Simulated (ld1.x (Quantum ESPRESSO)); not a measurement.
# A PAW potential for Re, from input to tests, part 2 of 2

Aim: build the potential from the settings below, then test how well it stands in for the atom: other configurations, scattering, ghost states and the plane-wave cutoff that it needs.

ld1.x (Quantum ESPRESSO) 7.5; PBEsol, scalar-relativistic. Earlier steps stand in the parts before.

## (3) Configuration tests

Contents of Re.test.in:

```
 &input
   title='Re', zed=75., rel=1, dft='PBESOL', iswitch=2,
   config='[Xe] 4f14 5d5 6s2 6p0'
 /
 &test
   file_pseudo='Re.UPF', nconf=8,
   configts(1)='5s2 5p6 5d5 6s2 6p0',
   configts(2)='5s2 5p6 5d5 6s1 6p0',
   configts(3)='5s2 5p6 5d5 6s0 6p0',
   configts(4)='5s2 5p6 5d4 6s0 6p0',
   configts(5)='5s2 5p6 5d5.5 6s1.5 6p0',
   configts(6)='5s2 5p6 5d5 6s0 6p1',
   configts(7)='5s2 5p6 5d6 6s1 6p0',
   configts(8)='5s2 5p6 5d3 6s0 6p0'
 /
```

On the command line:

```bash
ld1.x < Re.test.in > Re.test.out
```

Re.test.out, the pseudopotential blocks:

```text
     ---------------------- Testing the pseudopotential ----------------------

     Re
     scalar relativistic calculation

     atomic number is 75.00   valence charge is 15.00
     dft =SLA  PW   PSX  PSC   lsd =0 sic =0 latt =0  beta=0.20 tr2=1.0E-14
     mesh =1275 r(mesh) = 100.23444 xmin = -7.00 dx = 0.01250

     n l     nl             e AE (Ry)        e PS (Ry)    De AE-PS (Ry)
     1 0     5S   1( 2.00)       -6.26883       -6.26877       -0.00006
     2 1     5P   1( 6.00)       -3.45674       -3.45670       -0.00004
     3 2     5D   1( 5.00)       -0.39678       -0.39676       -0.00002
     2 0     6S   1( 2.00)       -0.43955       -0.43954       -0.00001
     3 1     6P   1( 0.00)       -0.09452       -0.09452       -0.00000

     eps = 5.3E-15  iter = 16

     Etot =  -33374.768986 Ry,  -16687.384493 Ha, -454086.864870 eV
     Etotps =  -785.089019 Ry,    -392.544509 Ha,  -10681.680264 eV

     Ekin =     290.670978 Ry,     145.335489 Ha,    3954.780130 eV
     Encl =    -551.851840 Ry,    -275.925920 Ha,   -7508.326787 eV
     Ehrt =     127.152355 Ry,      63.576178 Ha,    1729.995924 eV
     Ecxc =    -651.060512 Ry,    -325.530256 Ha,   -8858.129532 eV
     (Ecc =    -113.441856 Ry,     -56.720928 Ha,   -1543.455075 eV)

     ---------------------- End of pseudopotential test ----------------------

     ---------------------- Testing the pseudopotential ----------------------

     Re
     [...]
     n l     nl             e AE (Ry)        e PS (Ry)    De AE-PS (Ry)
     1 0     5S   1( 2.00)       -6.84135       -6.83729       -0.00406
     2 1     5P   1( 6.00)       -4.03112       -4.03292        0.00180
     3 2     5D   1( 5.00)       -0.95461       -0.95422       -0.00039
     2 0     6S   1( 1.00)       -0.93554       -0.93548       -0.00006
     3 1     6P   1( 0.00)       -0.50957       -0.50894       -0.00063

     eps = 7.9E-16  iter = 33

     Etot =  -33374.086003 Ry,  -16687.043002 Ha, -454077.572420 eV
     Etotps =  -784.405769 Ry,    -392.202884 Ha,  -10672.384171 eV
     dEtot_ae =       0.682982 Ry
     dEtot_ps =       0.683250 Ry,   Delta E=      -0.000268 Ry

     [...]
     ---------------------- End of pseudopotential test ----------------------

     ---------------------- Testing the pseudopotential ----------------------

     Re
     [...]
     n l     nl             e AE (Ry)        e PS (Ry)    De AE-PS (Ry)
     1 0     5S   1( 2.00)       -7.49055       -7.48232       -0.00823  !
     2 1     5P   1( 6.00)       -4.68051       -4.68524        0.00473
     3 2     5D   1( 5.00)       -1.57624       -1.57542       -0.00082
     2 0     6S   1( 0.00)       -1.47335       -1.47300       -0.00036
     3 1     6P   1( 0.00)       -0.97572       -0.97788        0.00216

     eps = 1.0E-15  iter = 23

     Etot =  -33372.884760 Ry,  -16686.442380 Ha, -454061.228672 eV
     Etotps =  -783.204291 Ry,    -391.602145 Ha,  -10656.037232 eV
     dEtot_ae =       1.884226 Ry
     dEtot_ps =       1.884728 Ry,   Delta E=      -0.000502 Ry

     [...]
     ---------------------- End of pseudopotential test ----------------------

     ---------------------- Testing the pseudopotential ----------------------

     Re
     [...]
     n l     nl             e AE (Ry)        e PS (Ry)    De AE-PS (Ry)
     1 0     5S   1( 2.00)       -8.45792       -8.46480        0.00688  !
     2 1     5P   1( 6.00)       -5.62786       -5.64159        0.01373  !
     3 2     5D   1( 4.00)       -2.43189       -2.43690        0.00501  !
     2 0     6S   1( 0.00)       -2.15626       -2.15653        0.00027
     3 1     6P   1( 0.00)       -1.56594       -1.59742        0.03148  !

     eps = 5.1E-15  iter = 23

     Etot =  -33370.888725 Ry,  -16685.444363 Ha, -454034.071239 eV
     Etotps =  -781.206402 Ry,    -390.603201 Ha,  -10628.854577 eV
     dEtot_ae =       3.880260 Ry
     dEtot_ps =       3.882616 Ry,   Delta E=      -0.002356 Ry

     [...]
     ---------------------- End of pseudopotential test ----------------------

     ---------------------- Testing the pseudopotential ----------------------

     Re
     [...]
     n l     nl             e AE (Ry)        e PS (Ry)    De AE-PS (Ry)
     1 0     5S   1( 2.00)       -6.18623       -6.18144       -0.00479
     2 1     5P   1( 6.00)       -3.37973       -3.38024        0.00051
     3 2     5D   1( 5.50)       -0.34423       -0.34371       -0.00052
     2 0     6S   1( 1.50)       -0.41484       -0.41507        0.00023
     3 1     6P   1( 0.00)       -0.08428       -0.08339       -0.00090

     eps = 1.1E-15  iter = 25

     Etot =  -33374.740675 Ry,  -16687.370337 Ha, -454086.479679 eV
     Etotps =  -785.060340 Ry,    -392.530170 Ha,  -10681.290069 eV
     dEtot_ae =       0.028311 Ry
     dEtot_ps =       0.028679 Ry,   Delta E=      -0.000368 Ry

     [...]
     ---------------------- End of pseudopotential test ----------------------
```

3 tests gave no usable energy difference (5s2 5p6 5d5 6s0 6p1; 5s2 5p6 5d6 6s1 6p0; 5s2 5p6 5d3 6s0 6p0); the test run stopped with "negative rho".

Excitation and ionisation energies from 5s2 5p6 5d5 6s2 6p0, with the error of the potential.

| valence configuration | charge | ΔE all-electron (eV) | error AE − PS (meV) |
| --- | --- | --- | --- |
| 5s2 5p6 5d5 6s1 6p0 | +1 | 9.292 | -3.6 |
| 5s2 5p6 5d5 6s0 6p0 | +2 | 25.636 | -6.8 |
| 5s2 5p6 5d4 6s0 6p0 | +3 | 52.794 | -32 |
| 5s2 5p6 5d5.5 6s1.5 6p0 | 0 | 0.385 | -5.0 |

## (4) Logarithmic derivatives

Taken from the files of the generation run. The phase is arctan(r·u′/u) with u = r·R, unwrapped, with energies in Ry. A pole is an energy at which the radial function vanishes at the test radius. The pseudo phase is shifted by a multiple of π to meet the all-electron one at the reference energy. Levels narrower than the energy grid can be missing from the poles. Left out: p, d, where the overlap operator is not positive , so their phases aren't trusted. The last column is the largest difference on the grid between −1 and +1 Ry.

```tsv
channel	radius (bohr)	reference (Ry)	poles AE	poles PS	window around the reference with phases within 0.05 rad (Ry)	largest difference near zero (rad)
s	2.40	-0.44	-6.22, 3.15	-6.22, 3.12	the whole range	0.000
```

Phases (rad) along the scan:

| E (Ry) | s AE | s PS |
| --- | --- | --- |
| -8.00 | 1.403 | 1.403 |
| -7.52 | 1.394 | 1.394 |
| -7.04 | 1.379 | 1.379 |
| -6.56 | 1.334 | 1.334 |
| -6.08 | -1.693 | -1.693 |
| -5.60 | -1.747 | -1.747 |
| -5.12 | -1.767 | -1.767 |
| -4.64 | -1.784 | -1.784 |
| -4.16 | -1.803 | -1.803 |
| -3.68 | -1.825 | -1.825 |
| -3.20 | -1.852 | -1.852 |
| -2.72 | -1.888 | -1.888 |
| -2.24 | -1.940 | -1.940 |
| -1.76 | -2.017 | -2.018 |
| -1.28 | -2.151 | -2.151 |
| -0.80 | -2.422 | -2.422 |
| -0.32 | -3.032 | -3.032 |
| 0.16 | -3.835 | -3.836 |
| 0.64 | -4.258 | -4.258 |
| 1.12 | -4.450 | -4.450 |
| 1.60 | -4.554 | -4.555 |
| 2.08 | -4.621 | -4.622 |
| 2.56 | -4.668 | -4.669 |
| 3.04 | -4.705 | -4.707 |
| 3.52 | -4.736 | -4.738 |
| 4.00 | -4.764 | -4.767 |
| 4.48 | -4.792 | -4.795 |
| 4.96 | -4.820 | -4.825 |

## (5) Cutoff and ghost test in a Bessel basis

A separate test, outside the generator: the pseudo-atom's Hamiltonian at the reference potential is diagonalised in spherical Bessel functions j_l(qr) that vanish at 20 bohr, with q² up to the cutoff.

No cutoffs are read. The overlap operator is not positive in p, d (lowest eigenvalue -5.611), so the test is not defined there. The ghost test is not conclusive.

## (6) Results

What follows sums up all 2 parts.

```
                                                quantity                                                value
                                                 cutoffs                                       not determined
                                            bound ghosts                                       not determined
                            largest test error (AE − PS)  -32 meV, for 5s2 5p6 5d4 6s0 6p0 (3 tests unsolved)
largest phase difference near zero energy, channels read                                            0.000 rad
         lowest eigenvalue of the overlap (Bessel basis)                                           -5.611 (d)
```

In words: The overlap operator is not positive definite in p, d, so a plane-wave run would break down once the basis is large enough. By total energies transferability is fair where solved: the largest error is 32 meV on 52.8 eV, for 5s2 5p6 5d4 6s0 6p0. That test lies far up in energy; among those under 40 eV, nearer to bonding, the largest error is 6.8 meV. The test run broke off, so later configurations gave nothing; the verdict rests on few tests. No cutoffs are read. Ghosts could not be judged. Near zero energy the phases of the channels with partial waves that could be evaluated agree within 0.001 rad. All of this concerns the isolated atom, not yet a solid.

Time and hardware: the run behind this took 2.8 s on one thread of Intel Xeon 6975P-C. The machine was shared with other jobs.
